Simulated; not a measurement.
# CsNa3: the cost of one run

Computed with an electronic-structure code (DFT PBE, scalar-relativistic, plane waves, PAW, unless a step's input says otherwise).

## (1) Starting point

The structure is cubic, space group Fm-3m (No. 225). The conventional cell has a = 9.462 Å, b = 9.462 Å, c = 9.462 Å, α = 90.00°, β = 90.00°, γ = 90.00°. Around Cs (site symmetry m-3m) lie 8 Na at 4.10 Å. Na (site symmetry -43m) has 4 Cs at 4.10 Å and 4 Na at 4.10 Å as nearest neighbours. Na (site symmetry m-3m) has 8 Na at 4.10 Å as nearest neighbours.

As a file:

```
Cs Na
1.0
     0.00000    4.73112    4.73112
     4.73112    0.00000    4.73112
     4.73112    4.73112    0.00000
Cs Na
1 3
Direct
  0.00000 0.00000 0.00000
  0.25000 0.25000 0.25000
  0.75000 0.75000 0.75000
  0.50000 0.50000 0.50000
```

The structure comes from the Materials Project (structure only).

## (2) A distortion that keeps the symmetry

Against the listed cell: strain xx, yy, zz, yz, xz, xy = +1.4, +1.4, +1.4, +0.0, +0.0, +0.0 %.

Contents of input.yaml:

```yaml
crystal:
  lattice:
    - [0.0, 4.794992147, 4.794992147]
    - [4.794992147, 0.0, 4.794992147]
    - [4.794992147, 4.794992147, 0.0]
  atoms:
    - { symbol: Cs, position: [0.0, 0.0, 0.0] }
    - { symbol: Na, position: [0.25, 0.25, 0.25] }
    - { symbol: Na, position: [0.75, 0.75, 0.75] }
    - { symbol: Na, position: [0.5, 0.5, 0.5] }
basis:
  ecutwfc: 420
kpoints:
  mp_grid: { grid: [8, 8, 8] }
hamiltonian:
  xc: pbe
scf:
  occupations: { method: gaussian, width: 0.1 }
output:
  forces: true
  stress: true
  eigenvalues: true
```

Launch:

```
$ dft run input.yaml --threads 1 --pin off --max-ram 1331MiB --backend cpu --events-out ev --progress --plain --runs-dir out
```

Q: Estimate wall time and peak memory on 1 thread of an x86-64 CPU, shared host.

About 16 s, with a peak of 0.5 GiB.
